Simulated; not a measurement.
Consider a frozen displacement of one atom of LuIO, space group P4/nmm (Python API).

The script, `push.py`:
```python
"""Energy and force of LuIO as one atom is pushed off its site."""

import warnings

import dft as az
import numpy as np


def main() -> None:
    warnings.simplefilter("ignore", az.DeckWarning)

    lattice = az.Lattice.of(
        [3.8585, 0.0, 0.0],
        [0.0, 3.8585, 0.0],
        [0.0, 0.0, 9.189],
    )
    sites = [
        ("Lu", [0.0, 0.5, 0.38386]),
        ("Lu", [0.5, 0.0, 0.61614]),
        ("I", [0.5, 0.0, 0.17918]),
        ("I", [0.0, 0.5, 0.82082]),
        ("O", [0.0, 0.0, 0.5]),
        ("O", [0.5, 0.5, 0.5]),
    ]
    luio = az.Crystal(lattice=lattice)
    for symbol, position in sites:
        luio = luio.atom(symbol, position)

    inverse = np.linalg.inv(np.array(luio.lattice.vectors))
    home = np.array(luio.sites[4].position)
    values = np.linspace(-0.02, 0.02, 5)
    energies, pulls = [], []
    for shift in values:
        moved = luio.move(4, to=home + shift * inverse[0])
        base = (
            moved.calculation()
            .scf(tolerance=1e-06, extra_bands=12)
            .kpoints(spacing=0.36)
            .functional("r2SCAN")
            .mixing("anderson")
            .pseudopotentials("nc")
            .occupations(az.OccupationsMethod.FIXED)
            .forces()
        )
        report = base.run(threads=1).report
        energies.append(report["free_energy_ev"])
        pulls.append(report["forces_ev_ang"][4][0])

    # the force is minus the slope of the free energy
    print("shift (A)   dE (eV)   force along x (eV/A)")
    for shift, e, f in zip(values, energies, pulls):
        print(f"{shift:8.3f} {e - energies[2]:10.5f} {f:12.4f}")
    print(f"stiffness from energies {2 * np.polyfit(values, energies, 2)[0]:.3f}, from forces {-np.polyfit(values, pulls, 1)[0]:.3f} eV/A^2")


if __name__ == "__main__":
    main()
```

How stiff is this displacement, and do energies and forces agree?

The curvature of the energy gives 12.184 eV/Å² and the slope of the force 12.187 eV/Å², a positive curvature.

The output:

```console
$ python push.py
RunWarning: iter 1: σ=0 fill of 48 bands saw a band overlap (occupied 11.0617 eV > unoccupied 10.9761 eV) — on an unconverged iterate often a transient of an unconverged empty band; one that stands at the close is told there (band_overlap_at_count); if the run fails to converge, the spectrum is likely genuinely [...]
shift (A)   dE (eV)   force along x (eV/A)
  -0.020    0.00244       0.2438
  -0.010    0.00061       0.1218
   0.000    0.00000      -0.0000
   0.010    0.00061      -0.1218
   0.020    0.00244      -0.2438
stiffness from energies 12.184, from forces 12.187 eV/A^2
```
(Warnings from the package without file and line, shortened, repeats left out.)

What to keep in mind:
- These settings explore the input space; cutoff and mesh may be short of convergence.
- Such functionals run on norm-conserving files made under PBE, which can move pressures by some GPa.
- The program warned that this SCF threshold is loose for forces or stresses.
- The structure is a deposited one; some such entries were measured under pressure or heat, so a shift against it needn't be the functional's error alone.
- All periodic images of the atom move with it, so the curvature is one diagonal element of the zone-centre force constants and no normal mode; a positive value doesn't exclude soft modes in which several atoms move.
- The script silences the warnings on its input, which a real study should read.
- Run time: 20 min on 1 thread of Arm Neoverse N1 (shared host), peak memory 1.8 GiB.
